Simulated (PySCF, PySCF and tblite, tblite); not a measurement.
# C4H7NOS3: a path driven as rotation about a bond, and NMR exchange, part 2 of 2

PySCF and tblite. Atoms count from 0.

## (8) Shieldings, end: PBE/pcSseg-1

Job settings and geometry (Å):

```
{"job": {"kind": "nmr", "xc": "PBE", "basis": "pcSseg-1", "pop": false}, "charge": 0, "multiplicity": 1}
C     -2.939931     0.667721     0.587729
S     -2.083147     1.109934    -0.958224
S     -1.557778    -0.692166    -1.727787
C      0.159547    -0.886249    -1.121035
S      0.545415     0.504308     0.036651
O      0.002028     0.099474     1.325650
C      2.367467     0.025932     0.171974
C      3.007938     0.129287    -1.093224
N      3.483643     0.215965    -2.130931
H     -2.214035     0.291375     1.302513
H     -3.389314     1.585514     0.950515
H     -3.705297    -0.069140     0.369530
H      0.238011    -1.830825    -0.588893
H      0.839433    -0.840865    -1.967544
H      2.791304     0.732094     0.886148
H      2.415271    -0.984447     0.575292
```

What it wrote:

```text
coarse grid: 15704 points
cycle   1  E = -1479.8594158645  dE =  1.370e+00  |g| = 1.079e+00  |ddm| = 4.148e+00
cycle   2  E = -1476.6813039265  dE =  3.178e+00  |g| = 3.624e+00  |ddm| = 6.686e+00
cycle   3  E = -1479.9953867065  dE = -3.314e+00  |g| = 5.901e-01  |ddm| = 6.387e+00
cycle   4  E = -1480.0534819822  dE = -5.810e-02  |g| = 4.102e-01  |ddm| = 1.176e+00
cycle   5  E = -1480.0782214208  dE = -2.474e-02  |g| = 2.555e-01  |ddm| = 5.282e-01
cycle   6  E = -1480.0915690042  dE = -1.335e-02  |g| = 6.567e-02  |ddm| = 1.948e-01
cycle   7  E = -1480.0924912052  dE = -9.222e-04  |g| = 2.261e-02  |ddm| = 8.733e-02
cycle   8  E = -1480.0926056463  dE = -1.144e-04  |g| = 9.041e-03  |ddm| = 3.109e-02
cycle   9  E = -1480.0926243169  dE = -1.867e-05  |g| = 2.964e-03  |ddm| = 1.292e-02
cycle  10  E = -1480.0926257502  dE = -1.433e-06  |g| = 1.679e-03  |ddm| = 5.762e-03
final grid: 139880 points
cycle  11  E = -1480.1854782896  dE =  6.492e-06  |g| = 2.052e-02  |ddm| = 4.637e-02
cycle  12  E = -1480.1850307319  dE =  4.476e-04  |g| = 4.822e-02  |ddm| = 7.321e-02
cycle  13  E = -1480.1855571641  dE = -5.264e-04  |g| = 1.006e-02  |ddm| = 6.137e-02
cycle  14  E = -1480.1855778080  dE = -2.064e-05  |g| = 1.106e-03  |ddm| = 1.091e-02
cycle  15  E = -1480.1855781712  dE = -3.632e-07  |g| = 3.492e-04  |ddm| = 1.762e-03
cycle  16  E = -1480.1855781866  dE = -1.542e-08  |g| = 2.643e-04  |ddm| = 5.375e-04
cycle  17  E = -1480.1855782015  dE = -1.483e-08  |g| = 5.069e-05  |ddm| = 2.122e-04
cycle  18  E = -1480.1855782020  dE = -5.775e-10  |g| = 1.575e-05  |ddm| = 7.053e-05
converged SCF energy = -1480.1855782020

GIAO shielding tensors (ppm)
atom      isotropic    diamagn.    paramagn.     s11        s22        s33       span
  0 C      149.881     251.783    -101.902    119.235    144.262    186.146     66.911
  1 S      477.210    1056.973    -579.763    272.338    488.764    670.530    398.191
  2 S      430.272    1056.105    -625.832    220.137    432.227    638.453    418.315
  3 C      114.374     259.211    -144.836     78.760    104.019    160.344     81.585
  4 S      151.470    1053.520    -902.050    -27.329     28.924    452.817    480.146
  5 O      228.002     399.092    -171.090      3.367    280.969    399.669    396.302
  6 C      141.543     256.948    -115.405    106.186    141.451    176.993     70.807
  7 C       67.949     259.948    -191.999    -46.316    -36.918    287.079    333.396
  8 N      -47.421     340.638    -388.059   -208.783   -196.108    262.627    471.410
  9 H       28.183      30.883      -2.700     21.831     30.472     32.247     10.415
 10 H       29.894      28.982       0.912     25.183     25.847     38.651     13.468
 11 H       29.516      29.300       0.216     24.921     27.434     36.193     11.272
 12 H       28.145      32.838      -4.693     23.418     27.812     33.205      9.787
 13 H       27.102      33.626      -6.525     21.142     27.847     32.317     11.175
 14 H       28.261      28.502      -0.241     24.799     27.783     32.201      7.402
 15 H       28.206      30.143      -1.937     26.247     26.936     31.435      5.188
```

It took 41 s on 1 thread of Arm Neoverse V2, shared host; peak memory 0.79 GiB.

Key values: HOMO -5.93 eV, LUMO -2.14 eV; dipole 2.53 D.

## (9) Barriers, rates and exchange

Job settings and geometry (Å):

```
{"job": {"smiles": "CSSCS(=O)CC#N", "charge": 0, "mult": 1, "motion": "rotation", "what": "dichalcogenide", "atoms": [1, 2], "drives": [{"terms": [["t", [0, 1, 2, 3], 1.0]], "by": 180, "n": 12}], "study": "path", "level": {"kind": "nmr", "xc": "PBE", "basis": "pcSseg-1"}, "fields": [400, 600, 700], "first": 3, "seed": 105, "kind": "path"}, "charge": 0, "multiplicity": 1}
C     -3.067403     0.482517     0.511292
S     -2.636888    -1.208173    -0.013634
S     -1.469498    -0.910374    -1.639671
C      0.220206    -0.863743    -0.942704
S      0.714024     0.895820    -0.599093
O     -0.014327     1.289179     0.601792
C      2.432015     0.441382     0.047264
C      3.190138    -0.219764    -0.960130
N      3.767368    -0.755426    -1.790484
H     -3.598584     0.982555    -0.291964
H     -3.710594     0.367942     1.376998
H     -2.161413     1.018445     0.779456
H      0.240722    -1.450189    -0.027428
H      0.894970    -1.261341    -1.695352
H      2.898848     1.384810     0.332368
H      2.292817    -0.184697     0.928512
```

What it wrote:

```text
stationary points (kcal/mol above the start)
  n  kind          group   xTB      DFT    lowest mode
  0  minimum      C1       0.00     0.00      22.7
  1  saddle       C1       7.23    10.10     -53.8
  2  minimum      C1      -0.35     5.81      19.8

GFN2-xTB energies: T/K, barrier G, reaction G (kcal/mol), k forward, k back (1/s)
 150.00     6.82    -0.14        358        226
 200.00     6.83    -0.12   1.44e+05   1.07e+05
 250.00     6.86    -0.10    5.3e+06   4.32e+06
 298.15     6.90    -0.09   5.46e+07   4.72e+07
 350.00     6.96    -0.07   3.29e+08   2.97e+08
 400.00     7.03    -0.06    1.2e+09   1.11e+09
 500.00     7.22    -0.04   7.27e+09   7.01e+09

PBE/pcSseg-1 + D3(BJ) energies: T/K, barrier G, reaction G (kcal/mol), k forward, k back (1/s)
 150.00     9.70     6.02     0.0229   1.33e+07
 200.00     9.71     6.03        103   4.04e+08
 250.00     9.73     6.05   1.61e+04   3.15e+09
 298.15     9.78     6.07   4.24e+05   1.19e+10
 350.00     9.84     6.08   5.24e+06   3.29e+10
 400.00     9.91     6.10    3.2e+07   6.84e+10
 500.00    10.10     6.12   4.01e+08   1.89e+11
```

Barriers by level (kcal/mol; entropies in cal/(mol K)). Zero-point and thermal terms come from xTB in every row. ΔG‡ leaves symmetry out; the rate counts one path; effective ΔG‡, where given, is the barrier that would give that rate by Eyring's equation alone:

| level | ΔE‡ | with zero-point | ΔH‡ | ΔS‡ | ΔG‡ (298 K) | ΔE of reaction | k at 298 K (1/s) | effective ΔG‡ |
| --- | --- | --- | --- | --- | --- | --- | --- | --- |
| GFN2-xTB | 7.23 | 6.89 | 6.62 | -0.9 | 6.90 | -0.35 | 5.5e+07 | 6.90 |
| PBE/pcSseg-1 + D3(BJ) | 10.10 | 9.77 | 9.49 | -0.9 | 9.78 | 5.81 | 4.2e+05 | 9.78 |

Sites that the driver pairs across this motion, and where their lines would merge (no couplings; faster rotations or exchange between molecules can average them sooner):

| nucleus | sites: shielding (ppm) | proton frequency (MHz) | spread (Hz) | coalescence (K) | lines at 298 K |
| --- | --- | --- | --- | --- | --- |
| 13C | C3: 93.9; C3 (end): 114.4 | 700 | 3613 | not given | – |
| 17O | O5: 237.4; O5 (end): 228.0 | 700 | 890 | not given | – |
| 13C | C6: 136.8; C6 (end): 141.5 | 700 | 840 | not given | – |
| 1H | H13: 26.55; H13 (end): 27.10 | 700 | 388 | not given | – |
| 1H | H15: 28.61; H15 (end): 28.21 | 700 | 284 | not given | – |
| 13C | C0: 151.5; C0 (end): 149.9 | 700 | 281 | not given | – |
| 1H | H14: 28.01; H14 (end): 28.26 | 700 | 177 | not given | – |
| 1H | H9, H10, H11: 29.09; H9, H10, H11 (end): 29.20 | 700 | 75 | not given | – |

A dash: the driver gave no coalescence for this row (it judged the minor form too scarce).

Rows that set an atom against itself at the end compare its shielding in the two forms.

Lines of quadrupolar nuclei are broad, so their coalescence could hardly be seen.

## (10) What came out

This closing draws on all 2 parts.

| quantity | value |
| --- | --- |
| barrier (PBE/pcSseg-1 + D3(BJ)) | ΔE‡ 10.1, ΔG‡(298 K) 9.8 kcal/mol |
| barrier (GFN2-xTB) | ΔE‡ 7.2 kcal/mol |
| rate at 298 K | 4.2e+05 s⁻¹ |
| end of the path | 5.8 kcal/mol from the start |
| stages that failed or stayed incomplete | 1 |

In words: DFT puts the top 10.1 kcal/mol above the start (xTB: 7.2); the rate from the DFT barrier is 4.2e+05 s⁻¹ at 298 K. An error of 1.4 kcal/mol changes that rate tenfold.
